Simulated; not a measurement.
# C2H6OSSn: vertical energies of changing the electron count

What does it cost to change the electron count of C2H6OSSn? A script is to give vertical energies of changing the electron count; the system is C2H6OSSn.

Program: an electronic-structure code, driven from Python. Level of theory: PBE0/def2-SVPD. These are calculated values, not measurements.

## (1) Starting point

Bond lengths: O1–Sn2 1.928 Å, Sn2–C3 2.126 Å, C3–C4 1.518 Å, C3–S5 1.837 Å, C4–S5 1.864 Å, O1–H6 1.051 Å, Sn2–H7 1.753 Å, Sn2–H8 1.740 Å, C3–H9 1.179 Å, C4–H10 1.044 Å, C4–H11 1.133 Å. Angles (14 of 20 angles, heavy atoms first): O1–Sn2–C3 108.8°, Sn2–C3–C4 117.7°, Sn2–C3–S5 113.1°, C4–C3–S5 66.7°, C3–C4–S5 64.8°, C3–S5–C4 48.4°, O1–Sn2–H7 109.2°, O1–Sn2–H8 111.5°, C3–Sn2–H7 109.1°, C3–Sn2–H8 107.4°, Sn2–O1–H6 106.1°, Sn2–C3–H9 121.6°, C4–C3–H9 111.8°, S5–C3–H9 113.5°.

The script holds or builds the structure itself.

## (2) Script

Input file ip.py:

```python
"""Removing and adding an electron on C2H6OSSn at fixed geometry."""

from dataclasses import dataclass

import dft as az
from ase import Atoms


@dataclass(frozen=True)
class Options:
    basis: str = "def2-SVPD"
    functional: str = "pbe0"


opts = Options()


def total_energy(molecule, charge=0, unpaired=0):
    calc = (
        molecule.calculation()
        .basis(gaussian=opts.basis)
        .functional(opts.functional)
    )
    if charge:
        calc = calc.charge(charge)
    if unpaired:
        calc = calc.spin("collinear", total=unpaired)
    report = calc.run().report
    if report["published_state_doubts"]:
        print("  doubts:", report["published_state_doubts"])
    return report["free_energy_ev"]


def main() -> None:
    atoms = Atoms(["O", "Sn", "C", "C", "S", "H", "H", "H", "H", "H", "H"], positions=[
        [-2.4101, 0.2947, 1.313],
        [-1.0825, -0.7283, 0.3596],
        [0.7269, 0.3863, 0.2939],
        [1.6905, 0.101, -0.844],
        [0.7259, 1.6883, -1.0013],
        [-2.4482, 1.233, 0.8413],
        [-0.797, -2.2349, 1.2092],
        [-1.5679, -1.0278, -1.2844],
        [1.2931, 0.7031, 1.2779],
        [2.7055, 0.2117, -0.6258],
        [1.2291, -0.6841, -1.5188],
    ])
    mol = az.Crystal.molecule_from_ase(atoms)

    # total-energy differences at one geometry
    parent = total_energy(mol, 0, 0)
    cation = total_energy(mol, 1, 1)
    print(f"E(N)   = {parent:.5f} eV")
    print(f"E(N-1) = {cation:.5f} eV  (1 unpaired)")
    print(f"vertical ionisation energy {cation - parent:.3f} eV")
    anion = total_energy(mol, -1, 1)
    print(f"E(N+1) = {anion:.5f} eV  (1 unpaired)")
    print(f"vertical electron affinity {parent - anion:.3f} eV" + ("" if anion < parent else " (unbound in this basis)"))
    print(f"fundamental gap IP - EA = {cation + anion - 2 * parent:.3f} eV")


if __name__ == "__main__":
    main()
```

## (3) Launch

Run with:

```sh
$ python ip.py
```

The log of the run:

```text
E(N)   = -20869.57588 eV
E(N-1) = -20860.79956 eV  (1 unpaired)
vertical ionisation energy 8.776 eV
E(N+1) = -20869.00022 eV  (1 unpaired)
vertical electron affinity -0.576 eV (unbound in this basis)
fundamental gap IP - EA = 9.352 eV
```

It took 74 s on 1 thread of Arm Neoverse V1, shared host; peak memory 0.73 GiB.

## (4) The runs side by side

From the records of these 3 runs:

```
run               system  unpaired or total moment  energy (eV)  <S²>  SCF cycles  CPU time (s)
  1             C2H6OSSn                   not set  -20869.5759  0.00          18           8.5
  2  C2H6OSSn, charge +1                         1  -20860.7996  0.76          29            24
  3  C2H6OSSn, charge -1                         1  -20869.0002  0.75          51            41
```

Totals carry meaning only in balanced differences at one level of theory.

## (5) Results

| quantity | value |
| --- | --- |
| vertical ionisation energy | 8.776 eV |
| vertical electron affinity | -0.576 eV |
| runs compared | 3 |

What this shows: The ionisation energy is a difference of two total energies at the neutral geometry. The added electron isn't bound in this basis, so the negative affinity reflects the basis as much as the molecule. At this unrelaxed geometry removing an electron costs 8.78 eV and an added one is unbound in this basis (by 0.58 eV). The geometry is a force-field or estimated start, not a minimum of this method, and the basis set is short of its limit. All parts are taken at fixed geometry, without zero-point energy. At an unrelaxed start these energies can be a whole eV from those at the minimum, and a small affinity can change sign. def2 sets replace the cores of elements past krypton by effective core potentials. A negative electron affinity means that the anion is unbound here; its size hangs on the basis and tends to about zero as the basis grows, and so does its part in any gap built on it.
